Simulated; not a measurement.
# TlH5: one candidate of a structure search, part 2 of 3

The task: take a trial cell of TlH5 to zero force and stress.

DFT PBE, scalar-relativistic, plane waves, PAW. The steps go on from the part before.

**4. Final relaxation**

The end of the coarse run is made exact in the group found at a tolerance of 0.06 Å and reduced to its primitive cell.

The input, input.yaml:

```yaml
crystal:
  lattice:
    - [5.9851101675, 0.0, 0.0]
    - [0.0, 5.9851101675, 0.0]
    - [0.0, 0.0, 4.2889264742]
  atoms:
    - { symbol: Tl, position: [0.5, 0.5, 0.0] }
    - { symbol: H, position: [0.0641589171, 0.5, 0.0] }
    - { symbol: H, position: [0.9358410829, 0.5, 0.0] }
    - { symbol: H, position: [0.5, 0.0641589171, 0.0] }
    - { symbol: H, position: [0.5, 0.9358410829, 0.0] }
    - { symbol: H, position: [0.5, 0.5, 0.5] }
basis:
  ecutwfc: 420
kpoints:
  mp_grid: { grid: [6, 6, 10] }
hamiltonian:
  xc: pbe
scf:
  occupations: { method: gaussian, width: 0.1 }
output:
  forces: true
  stress: true
  eigenvalues: true
  write_density: true
  write_potential: true
  elf: true
  volumetric_format: npy
relax:
  adjacent_minimum: "off"
  f_tol: 0.01
  max_steps: 80
  cell: { stress_tol: 0.05 }
```

Run with:

```bash
dft run input.yaml --threads 1 --pin off --max-ram 2048MiB --backend cpu --events-out ev --progress --plain --runs-dir out
```

The program printed:

```text
Warning: RAYON_NUM_THREADS=1 ignored (pool sized by the plan → 1); use --threads N
Engine: dft, aarch64-unknown-linux-gnu
Pseudopotentials: kind: paw
Pseudopotential: Tl, paw, valence charge 13, recommended cutoff 420 eV (normal), Tl.paw
Pseudopotential: H, paw, valence charge 1, recommended cutoff 420 eV (normal), H.paw
Functional definition: PBE
  parameter kappa = 0.804
  parameter beta = 0.06672455060314922
  exchange = pbe_x(kappa = kappa, mu = beta*pi^2/3)
  correlation = pbe_c(beta = beta)
Crystal: 6 atoms, lattice volume = 153.636 Å³
Basis set: ecut = 420 eV, 3019 PW (Γ), exchange–correlation on 90×90×60 points (8 copies of the dense FFT grid, shifted against one another)
Bands: 15, of which v1, the nominal top of the filled ones, is band 9 counted from 1 (8 counted from 0)
Symmetry: 16 space group operations
Space group: P4/mmm (ITA 123), of the structure as read, at distance tolerance 5.4e-5 Å
k-points: 60 of 360
Non-local potential: Tl, projectors of the file, l = 0: 2, l = 1: 2, l = 2: 2, l = 3: 1
Non-local potential: H, projectors of the file, l = 0: 2, l = 1: 1
PAW form: soft (Blöchl's): semilocal exchange-correlation on the pseudo side does not see the compensation charge
PAW one-centre angular grid: Tl, 590 points (default); XC on 64 Gauss nodes
PAW one-centre angular grid: H, 110 points (default); XC on 64 Gauss nodes
Initial density: superposition of atomic densities (neutral atoms: chi_scale 0, normalization atom), corrected by the library's trained network
Initial wavefunctions: pseudopotential atomic-orbital guess
Functional: x = pbe(κ = 0.804, μ = 0.2195149727645171), c = pbe(β = 0.06672455060314922)
SCF iter   1: F=—  HF=-11521.786548 eV  |F-HF|=—  |Δ(HF+E_count)|=         —  Δρ=9.69e-3  dr2=3.65e-1  ethr=1.77e-3  ⟨swp⟩=6.0  Hψ=5431  notcnv=0
preconditioner: auto → LDOS  [metal: Δε(μ)=0.044 eV  Ē_g=13.008 eV  σ=0.100 eV  W_gap=0.24  n_scr=18 (ndim 8)  ℏωp=12.7 eV  f_vac=0.394  D(μ)=1.16/eV (n_scr^D=4)  β→1.0]
SCF iter   2: F=—  HF=-11521.691419 eV  |F-HF|=—  |Δ(HF+E_count)|=   9.51e-2  Δρ=1.02e-2  dr2=2.07e-1  ethr=1.77e-3  ⟨swp⟩=2.8  Hψ=1818  notcnv=0  defer=65
SCF iter   3: F=—  HF=-11521.653235 eV  |F-HF|=—  |Δ(HF+E_count)|=   3.82e-2  Δρ=1.60e-3  dr2=1.10e-2  ethr=1.15e-3  ⟨swp⟩=2.0  Hψ=1604  notcnv=0  defer=60
SCF iter   4: F=—  HF=-11521.652999 eV  |F-HF|=—  |Δ(HF+E_count)|=   2.36e-4  Δρ=1.61e-3  dr2=5.00e-3  ethr=6.14e-5  ⟨swp⟩=2.9  Hψ=1472  notcnv=0  defer=61
SCF iter   5: F=—  HF=-11521.652343 eV  |F-HF|=—  |Δ(HF+E_count)|=   6.56e-4  Δρ=6.39e-4  dr2=1.01e-3  ethr=2.78e-5  ⟨swp⟩=1.0  Hψ=989  notcnv=0  defer=60
SCF iter   6: F=—  HF=-11521.652154 eV  |F-HF|=—  |Δ(HF+E_count)|=   1.89e-4  Δρ=1.36e-4  dr2=2.24e-5  ethr=5.61e-6  ⟨swp⟩=1.8  Hψ=887  notcnv=0  defer=60
SCF iter   7: F=—  HF=-11521.652151 eV  |F-HF|=—  |Δ(HF+E_count)|=   3.48e-6  Δρ=4.63e-5  dr2=5.91e-6  ethr=1.25e-7  ⟨swp⟩=2.1  Hψ=1388  notcnv=0  defer=60
SCF iter   8: F=—  HF=-11521.652150 eV  |F-HF|=—  |Δ(HF+E_count)|=   4.65e-7  Δρ=1.03e-5  dr2=3.45e-7  ethr=3.28e-8  ⟨swp⟩=1.8  Hψ=913  notcnv=0  defer=60
SCF iter   9: F=-11521.652150 eV  HF=-11521.652150 eV  |F-HF|=2.03e-8  |Δ(HF+E_count)|=   2.35e-8  Δρ=3.04e-6  dr2=3.04e-8  ethr=5.56e-10  ⟨swp⟩=12.8  Hψ=5889  notcnv=0
SCF 1 converged in 9 iterations: F = -11521.652150 eV  dr2 = 3.04e-8
relax step   1: F+E_penalty+E_count = -11521.65215022 eV  Δ(F+E_penalty+E_count) = +0.000e0 eV  max|allowed force component| = 4.191e-2 eV/Å  Δτ_max = 0.0000 Å  P = +0.192 GPa  Ω = 153.636 Å³  (9 SCF iters, dr2 threshold 1.00e-7 eV, accepted)
Crystal: 6 atoms, lattice volume = 156.213 Å³
Basis set: ecut = 420 eV, 3043 PW (Γ), exchange–correlation on 90×90×60 points (8 copies of the dense FFT grid, shifted against one another)
Initial density: handed on by an earlier stage of this run
Initial wavefunctions: those handed on with the density
iter 1 solved again at ethr=9.40e-6 eV; its pass at ethr=3.10e-3 eV (dr2=1.69e-3 eV) is discarded
SCF iter   1: F=—  HF=-11521.656069 eV  |F-HF|=—  |Δ(HF+E_count)|=         —  Δρ=8.30e-4  dr2=1.56e-3  ethr=9.40e-6  ⟨swp⟩=2.0  Hψ=6049  notcnv=0
preconditioner: auto → LDOS  [metal: Δε(μ)=0.018 eV  Ē_g=12.750 eV  σ=0.100 eV  W_gap=0.10  n_scr=18 (ndim 8)  ℏωp=12.6 eV  f_vac=0.411  D(μ)=2.44/eV (n_scr^D=10)  β→1.0]
SCF iter   2: F=—  HF=-11521.655709 eV  |F-HF|=—  |Δ(HF+E_count)|=   3.60e-4  Δρ=3.09e-4  dr2=1.85e-4  ethr=8.65e-6  ⟨swp⟩=2.1  Hψ=1029  notcnv=0
SCF iter   3: F=—  HF=-11521.655707 eV  |F-HF|=—  |Δ(HF+E_count)|=   2.55e-6  Δρ=1.42e-4  dr2=4.36e-5  ethr=1.03e-6  ⟨swp⟩=1.9  Hψ=1112  notcnv=0
SCF iter   4: F=—  HF=-11521.655702 eV  |F-HF|=—  |Δ(HF+E_count)|=   4.78e-6  Δρ=5.18e-5  dr2=5.13e-6  ethr=2.42e-7  ⟨swp⟩=2.1  Hψ=1104  notcnv=0
SCF iter   5: F=—  HF=-11521.655701 eV  |F-HF|=—  |Δ(HF+E_count)|=   1.15e-6  Δρ=2.64e-5  dr2=1.08e-6  ethr=2.85e-8  ⟨swp⟩=2.2  Hψ=1420  notcnv=0
SCF iter   6: F=-11521.655701 eV  HF=-11521.655701 eV  |F-HF|=8.08e-10  |Δ(HF+E_count)|=   1.58e-7  Δρ=3.70e-6  dr2=3.61e-8  ethr=1.51e-9  ⟨swp⟩=9.8  Hψ=6028  notcnv=0
SCF 2 converged in 6 iterations: F = -11521.655701 eV  dr2 = 3.61e-8
relax step   2: F+E_penalty+E_count = -11521.65570060 eV  Δ(F+E_penalty+E_count) = -3.550e-3 eV  max|allowed force component| = 1.262e-2 eV/Å  Δτ_max = 0.0029 Å  P = +0.115 GPa  Ω = 156.213 Å³  energy of the carried Pulay correction = -1.270e-3 eV  (6 SCF iters, dr2 threshold 2.73e-7 eV, accepted)
Crystal: 6 atoms, lattice volume = 163.655 Å³
Basis set: ecut = 420 eV, 3203 PW (Γ), exchange–correlation on 90×90×60 points (8 copies of the dense FFT grid, shifted against one another)
iter 1 solved again at ethr=7.89e-5 eV; its pass at ethr=3.10e-3 eV (dr2=1.42e-2 eV) is discarded
SCF iter   1: F=—  HF=-11521.660805 eV  |F-HF|=—  |Δ(HF+E_count)|=         —  Δρ=2.27e-3  dr2=1.37e-2  ethr=7.89e-5  ⟨swp⟩=1.0  Hψ=6151  notcnv=0
preconditioner: auto → LDOS  [metal: Δε(μ)=0.016 eV  Ē_g=12.704 eV  σ=0.100 eV  W_gap=0.09  n_scr=18 (ndim 8)  ℏωp=12.3 eV  f_vac=0.427  D(μ)=2.82/eV (n_scr^D=10)  β→1.0]
SCF iter   2: F=—  HF=-11521.659547 eV  |F-HF|=—  |Δ(HF+E_count)|=   1.26e-3  Δρ=9.09e-4  dr2=1.87e-3  ethr=7.61e-5  ⟨swp⟩=3.0  Hψ=1358  notcnv=0
SCF iter   3: F=—  HF=-11521.659486 eV  |F-HF|=—  |Δ(HF+E_count)|=   6.14e-5  Δρ=4.98e-4  dr2=5.50e-4  ethr=1.04e-5  ⟨swp⟩=2.4  Hψ=1446  notcnv=0
SCF iter   4: F=—  HF=-11521.659431 eV  |F-HF|=—  |Δ(HF+E_count)|=   5.52e-5  Δρ=2.15e-4  dr2=9.02e-5  ethr=3.05e-6  ⟨swp⟩=2.4  Hψ=1442  notcnv=0
SCF iter   5: F=—  HF=-11521.659391 eV  |F-HF|=—  |Δ(HF+E_count)|=   4.01e-5  Δρ=8.09e-5  dr2=1.24e-5  ethr=5.01e-7  ⟨swp⟩=2.1  Hψ=1414  notcnv=0
SCF iter   6: F=—  HF=-11521.659390 eV  |F-HF|=—  |Δ(HF+E_count)|=   8.22e-7  Δρ=1.27e-5  dr2=5.14e-7  ethr=6.90e-8  ⟨swp⟩=1.9  Hψ=980  notcnv=0
SCF iter   7: F=-11521.659390 eV  HF=-11521.659390 eV  |F-HF|=9.84e-10  |Δ(HF+E_count)|=   1.03e-8  Δρ=3.75e-6  dr2=3.27e-8  ethr=6.03e-10  ⟨swp⟩=10.2  Hψ=5986  notcnv=0
SCF 3 converged in 7 iterations: F = -11521.659390 eV  dr2 = 3.27e-8
relax step   3: F+E_penalty+E_count = -11521.65938972 eV  Δ(F+E_penalty+E_count) = -3.689e-3 eV  max|allowed force component| = 1.737e-2 eV/Å  Δτ_max = 0.0108 Å  P = +0.007 GPa  Ω = 163.655 Å³  energy of the carried Pulay correction = -4.823e-3 eV  (7 SCF iters, dr2 threshold 1.09e-7 eV, accepted)
[... from here on, the SCF cycles and remarks between the steps are left out ...]
relax step   4: F+E_penalty+E_count = -11521.65901098 eV  Δ(F+E_penalty+E_count) = +3.787e-4 eV  max|allowed force component| = 7.431e-3 eV/Å  Δτ_max = 0.0036 Å  P = -0.010 GPa  Ω = 165.766 Å³  energy of the carried Pulay correction = -5.800e-3 eV  (7 SCF iters, dr2 threshold 1.89e-8 eV, accepted)
relax step   5: F+E_penalty+E_count = -11521.65897589 eV  Δ(F+E_penalty+E_count) = +3.509e-5 eV  max|allowed force component| = 1.027e-2 eV/Å  Δτ_max = 0.0011 Å  P = -0.024 GPa  Ω = 166.229 Å³  energy of the carried Pulay correction = -6.013e-3 eV  (8 SCF iters, accepted)
relax step   6: F+E_penalty+E_count = -11521.66022784 eV  Δ(F+E_penalty+E_count) = -1.252e-3 eV  max|allowed force component| = 1.828e-2 eV/Å  Δτ_max = 0.0115 Å  P = -0.050 GPa  Ω = 168.796 Å³  energy of the carried Pulay correction = -7.181e-3 eV  (7 SCF iters, dr2 threshold 1.12e-8 eV, accepted)
relax step   7: F+E_penalty+E_count = -11521.66219905 eV  Δ(F+E_penalty+E_count) = -1.971e-3 eV  max|allowed force component| = 6.870e-3 eV/Å  Δτ_max = 0.0024 Å  P = -0.001 GPa  Ω = 166.412 Å³  energy of the carried Pulay correction = -6.097e-3 eV  (6 SCF iters, dr2 threshold 3.13e-8 eV, accepted)
relax step   8: F+E_penalty+E_count = -11521.66577556 eV  Δ(F+E_penalty+E_count) = -3.577e-3 eV  max|allowed force component| = 3.650e-2 eV/Å  Δτ_max = 0.0180 Å  P = +0.034 GPa  Ω = 155.696 Å³  energy of the carried Pulay correction = -1.017e-3 eV  (7 SCF iters, dr2 threshold 8.93e-8 eV, rejected (line search))
relax step   9: F+E_penalty+E_count = -11521.66608869 eV  Δ(F+E_penalty+E_count) = -3.890e-3 eV  max|allowed force component| = 5.061e-3 eV/Å  Δτ_max = 0.0047 Å  P = -0.018 GPa  Ω = 163.419 Å³  energy of the carried Pulay correction = -4.712e-3 eV  (9 SCF iters, accepted)
relax step  10: F+E_penalty+E_count = -11521.66861080 eV  Δ(F+E_penalty+E_count) = -2.522e-3 eV  max|allowed force component| = 1.170e-2 eV/Å  Δτ_max = 0.0051 Å  P = +0.020 GPa  Ω = 159.517 Å³  energy of the carried Pulay correction = -2.868e-3 eV  (8 SCF iters, accepted)
relax step  11: F+E_penalty+E_count = -11521.66836323 eV  Δ(F+E_penalty+E_count) = +2.476e-4 eV  max|allowed force component| = 2.362e-3 eV/Å  Δτ_max = 0.0003 Å  P = -0.001 GPa  Ω = 160.084 Å³  energy of the carried Pulay correction = -3.139e-3 eV  (5 SCF iters, dr2 threshold 8.56e-9 eV, accepted)
Initial wavefunctions: pseudopotential atomic-orbital guess (no wavefunctions were taken with the density)
iter 1 solved again at ethr=1.57e-7 eV; its pass at ethr=3.10e-3 eV (dr2=2.82e-5 eV) is discarded
SCF iter   1: F=—  HF=-11521.670024 eV  |F-HF|=—  |Δ(HF+E_count)|=         —  Δρ=3.09e-4  dr2=1.17e-5  ethr=1.57e-7  ⟨swp⟩=3.9  Hψ=7677  notcnv=0
preconditioner: auto → LDOS  [insulator: Δε(μ)=0.174 eV  Ē_g=12.801 eV  σ=0.100 eV  W_gap=0.51  n_scr=18 (ndim 8)  ℏωp=12.5 eV  f_vac=0.404  D(μ)=2.15/eV (n_scr^D=10)  ε∞_Penn≈1.9  β→1.0]
SCF iter   2: F=—  HF=-11521.673951 eV  |F-HF|=—  |Δ(HF+E_count)|=   3.93e-3  Δρ=2.16e-5  dr2=1.35e-6  ethr=6.48e-8  ⟨swp⟩=2.4  Hψ=1740  notcnv=0
SCF iter   3: F=—  HF=-11521.673953 eV  |F-HF|=—  |Δ(HF+E_count)|=   2.18e-6  Δρ=1.05e-5  dr2=2.15e-7  ethr=7.51e-9  ⟨swp⟩=2.1  Hψ=1443  notcnv=0
SCF iter   4: F=—  HF=-11521.673953 eV  |F-HF|=—  |Δ(HF+E_count)|=   1.99e-8  Δρ=5.38e-6  dr2=6.09e-8  ethr=1.19e-9  ⟨swp⟩=2.0  Hψ=1433  notcnv=0
SCF iter   5: F=—  HF=-11521.673953 eV  |F-HF|=—  |Δ(HF+E_count)|=   1.23e-8  Δρ=1.21e-6  dr2=5.15e-9  ethr=3.38e-10  ⟨swp⟩=2.1  Hψ=1373  notcnv=0
SCF iter   6: F=—  HF=-11521.673953 eV  |F-HF|=—  |Δ(HF+E_count)|=  4.86e-10  Δρ=2.75e-7  dr2=3.24e-10  ethr=2.86e-11  ⟨swp⟩=2.9  Hψ=1450  notcnv=0
SCF iter   7: F=-11521.673953 eV  HF=-11521.673953 eV  |F-HF|=0.00e0  |Δ(HF+E_count)|=  1.27e-11  Δρ=6.81e-8  dr2=1.17e-11  ethr=1.00e-12  ⟨swp⟩=6.4  Hψ=3568  notcnv=0
SCF 12 converged in 7 iterations: F = -11521.673953 eV  dr2 = 1.17e-11
relax step  12: F+E_penalty+E_count = -11521.67395275 eV  Δ(F+E_penalty+E_count) = -5.590e-3 eV  max|allowed force component| = 1.084e-3 eV/Å  Δτ_max = 0.0000 Å  P = +0.021 GPa  Ω = 160.084 Å³  stress off target by 3.91e-2 GPa  SCF on the basis re-selected at this cell (its energy is not comparable with the rows above)  (7 SCF iters)
basis re-selected at this cell: Δ(F+E_penalty+E_count) = -5.590e-3 eV, ΔP = +0.022 GPa vs the last step (what re-selecting the basis moved, of the pressure what is left beyond the Pulay correction that the steps carried, after the strain that the cell walked since its last selection, with what the two solves' SCF thresholds leave and, on support functions, any second-order correction that the steps lacked; it is no measure of the basis error at this ecutwfc). This SCF's stress stands 3.91e-2 GPa from its target on what of the cell is left free (relax.cell.stress_tol is 5.00e-2 GPa) and its largest allowed force component is 1.08e-3 eV/Å (relax.f_tol is 1.00e-2 eV/Å): within both
WARN: The output density's exchange-correlation potential varies sharply where the density is thin. Do not read a vacuum level from v_tot or v_xc, or from such a field of the output density. On a cell that repeats whose density bears no net charge and no dipole along the vacuum's axis use v_es (v_loc + v_h of the components); under efield.dipole_correction with no amplitude use v_es + v_field, which holds any external_charges[].barrier, or the levels of the report's work_function block, which leave it out; under a non-zero efield.amplitude the vacuum is tilted and has no level; on a cell that repeats and bears such a dipole with no correction it is tilted too, and efield.dipole_correction with no amplitude gives each side of its ramp a level where efield: is served; in a cell that repeats whose density bears a net charge (total_charge, or a fill off its count) it is curved and has none; of a slab under crystal.periodic whose density bears no net charge use v_es, which has a level on each side, short of where the two are joined; of another it falls or rises all the way out and has none; of a slab beside external_charges read slab_vacuum_level instead, which it has where they leave it neutral. The grid or the basis barely resolves most such structure, and the values can differ between equally converged runs; as a rule a tighter scf.convergence.dr2_threshold does not remove it. Where the density itself ripples (under the LDA too) a higher basis.ecutwfc lessens it. The files hold the spikes' plane waves up to the density's cutoff. Files: v_tot_of_output_density and the like, and their columns of v_z.tsv (output.write_potential); v_xc_of_output_density and the like, and their columns of v_comp_z.tsv (output.write_potential_components). Measured: with its Gaussian average of σ = 0.25 Å subtracted twice, the exchange-correlation potential is over 0.1 eV at 942 of the grid points where the equally averaged density (valence and model cores) is under 1e-3 e/Å³, and 2.12 eV at the most among them, at an averaged density of 1.3e-4 e/Å³. The input density's (outcome.potential() and, of a run that writes arrays, v_tot and v_xc) is over 0.1 eV, so measured, at 942 points of its own thin density, 2.12 eV at the most. See output.write_potential in the manual, Limitations
SCF converged after 7 iterations
Free energy (F): -11521.673953 eV
Harris-Foulkes:  -11521.673953 eV  (|F-HF|=0.00e0)
Internal energy: -11521.663174 eV  (E = F + TS)
E sigma→0 (E₀):  -11521.668563 eV
Entropy (-TS):   -0.010779 eV (-1.796 meV/atom)
Fermi energy:    0.184246 eV
--- Per-component energies (eV) ---
  E_band       = -169.848108
  E_kinetic    = 398.640045
  E_local      = -1963.785409  (includes V_loc(G=0)·N_el)
  E_nonlocal   = 325.001274
  E_hartree    = 771.336363
  E_xc         = -273.375340
  E_vxc        = -196.806926  (∫ρ·V_xc dr)
  E_paw        = -10166.497483  (= ΣΔE_a)
  E_vpaw       = -275.563694  (= ΣTr[D̂ρ^β])
  E_aug_tail   = -0.006012  (compensation charges beyond the density's cutoff)
  E_ewald      = -612.976612
  E_smearing   = -0.010779  (= −TS)
  E_closure    = 0.000000  (closes the sum)
  Σ components = -11521.673953   (vs F -11521.673953, Δ=0.00e0)
--- Forces (eV/Å), atoms counted from 1 ---
  atom   1  Tl    -0.00000000    -0.00000000     0.00000000
  atom   2  H     -0.00108447     0.00000000     0.00000000
  atom   3  H      0.00108447     0.00000000     0.00000000
  atom   4  H      0.00000000    -0.00108447     0.00000000
  atom   5  H      0.00000000     0.00108447     0.00000000
  atom   6  H      0.00000000     0.00000000     0.00000000
  max |Σ_I F_I| component: 4.34e-19 eV/Å
--- Stress (GPa, compression-positive) ---
        0.039148       0.000000       0.000000
        0.000000       0.039148       0.000000
        0.000000       0.000000      -0.015676
  P = ⅓ Tr σ = 0.0209 GPa (0.209 kbar)
--- Band table (eV; the first three rows and the last of 60) ---
  k-point 0: bands = ["-12.5389", "-12.2143", "-12.1688", "-12.0445", "-12.0445", "-8.6652", "-7.3369", "-6.4529", "-0.1947", "-0.1947", "2.0447", "3.3687", "3.5255", "5.5768", "5.5768"]
  k-point 1: bands = ["-12.4968", "-12.2137", "-12.1683", "-12.0496", "-12.0496", "-8.6144", "-7.3273", "-6.4246", "-0.1225", "-0.1225", "0.6787", "3.3269", "4.9433", "5.6459", "5.6459"]
  k-point 2: bands = ["-12.3853", "-12.2122", "-12.1672", "-12.0628", "-12.0628", "-8.4652", "-7.3011", "-6.3309", "-1.1017", "0.0807", "0.0807", "3.3485", "5.8297", "5.8297", "6.0826"]
  k-point 59: bands = ["-12.1863", "-12.1648", "-12.0975", "-12.0975", "-12.0762", "-7.4404", "-7.4404", "-6.0640", "-5.0383", "2.6692", "2.6692", "3.4510", "3.4510", "4.0888", "5.1759"]
--- Relaxed structure (11 steps of the walk, 10 accepted, 1 SCFs on fresh bases) ---
  F+E_penalty+E_count = -11521.67395275 eV   max|allowed force component| = 1.084e-3 eV/Å   (the final SCF, on the basis selected at the relaxed cell)
  cell:  # Å, volume = 160.0835 Å³
    - [6.292818905776731, -1.7217561986431202e-33, 0.0]
    - [-1.7217561986431202e-33, 6.292818905776731, 0.0]
    - [0.0, 0.0, 4.0425567794379145]
  atoms:
    - { symbol: Tl, position: [0.5, 0.5, 0.0] }
    - { symbol: H, position: [0.061142679663755035, 0.5, 0.0] }
    - { symbol: H, position: [0.9388573203362448, 0.5, 0.0] }
    - { symbol: H, position: [0.5, 0.061142679663755035, 0.0] }
    - { symbol: H, position: [0.5, 0.9388573203362448, 0.0] }
    - { symbol: H, position: [0.5, 0.5, 0.5] }
```

Run time: 1.9 min. Hardware: 1 thread of Arm Neoverse V2, shared host; peak memory 0.45 GiB.

Step by step:

| step | E - E(step 1) (eV/cell) | largest force component (eV/Å) | pressure (GPa) | volume (Å³) |
| --- | --- | --- | --- | --- |
| 1 | 0.0000 | 0.0419 | 0.19 | 153.64 |
| 2 | -0.0036 | 0.0126 | 0.11 | 156.21 |
| 3 | -0.0072 | 0.0174 | 0.01 | 163.65 |
| 4 | -0.0069 | 0.0074 | -0.01 | 165.77 |
| 5 | -0.0068 | 0.0103 | -0.02 | 166.23 |
| 6 | -0.0081 | 0.0183 | -0.05 | 168.80 |
| 7 | -0.0100 | 0.0069 | 0.00 | 166.41 |
| 8 | -0.0136 | 0.0365 | 0.03 | 155.70 |
| 9 | -0.0139 | 0.0051 | -0.02 | 163.42 |
| 10 | -0.0165 | 0.0117 | 0.02 | 159.52 |
| 11 | -0.0162 | 0.0024 | 0.00 | 160.08 |
| 12 | -0.0218 | 0.0011 | 0.02 | 160.08 |

Step 1 is the start. Step 12 repeats the geometry before it on a plane-wave basis chosen anew for that cell, so its energy need not be comparable with the rows above. Step 8 was tried and not accepted. The walk judges its steps with a correction for the finite basis (Pulay term) that this column leaves out, so accepted steps can climb here and lower ones be refused.

|  | before | after | change |
| --- | --- | --- | --- |
| a (Å) | 5.985 | 6.293 | +5.1 % |
| b (Å) | 5.985 | 6.293 | +5.1 % |
| c (Å) | 4.289 | 4.043 | -5.7 % |
| volume (Å³/atom) | 25.61 | 26.68 | +4.2 % |
| shortest distance (Å) | 0.768 | 0.770 | +0.2 % |
| space group (0.01 Å) | P4/mmm | P4/mmm | same |

Forces and stress were held to the start's 16 operations: a distortion of lower symmetry was not tested.

Density in a lattice plane of the grid's cell (edges 6.29 and 6.29 Å, at 0.000 of the third edge), which holds Tl and H.

Ten even steps from '0' (0.00 e/Å³) to '9' (9.11 e/Å³):
```
000000000001210000000000
000000000000100000000000
000000000000000000000000
000000000000000000000000
000000000000000000000000
000000000000000000000000
000000000000000000000000
000000000012321000000000
110000000135653100000001
121000000147974100000012
110000000135653100000001
000000000012321000000000
000000000000000000000000
000000000000000000000000
000000000000000000000000
000000000000000000000000
000000000000000000000000
000000000000100000000000
000000000001210000000000
000000000001110000000000
```
Columns run along the first of these edges and rows up along the second, over one cell in 24 and 20 even steps from the bottom left corner. Atoms in the plane (fractional): Tl at (0.50, 0.50), H at (0.06, 0.50), H at (0.94, 0.50), H at (0.50, 0.06), H at (0.50, 0.94).

ELF in the same plane.

Ten even steps from '0' (0.00) to '9' (1.00):
```
000000158999999985100000
000000026999999962000000
000000001468886410000000
000000000012221000000000
110000001111111110000001
764100012233333221000146
998510123334443332101589
999831123443234432113899
999951123420002432115999
999961123410001432116999
999951123420002432115999
999831123443234432113899
998510123334443332101589
764100012233333221000146
110000001111111110000001
000000000012221000000000
000000001468886410000000
000000026999999962000000
000000158999999985100000
000000169999999996100000
```
Columns run along the first of these edges and rows up along the second, over one cell in 24 and 20 even steps from the bottom left corner. Atoms in the plane (fractional): Tl at (0.50, 0.50), H at (0.06, 0.50), H at (0.94, 0.50), H at (0.50, 0.06), H at (0.50, 0.94).

Both are smooth fields of the valence electrons: close to the nuclei they are not physical.

Maxima of ELF outside the ion cores: 1.00 at H.

(Continued in part 3 of 3.)
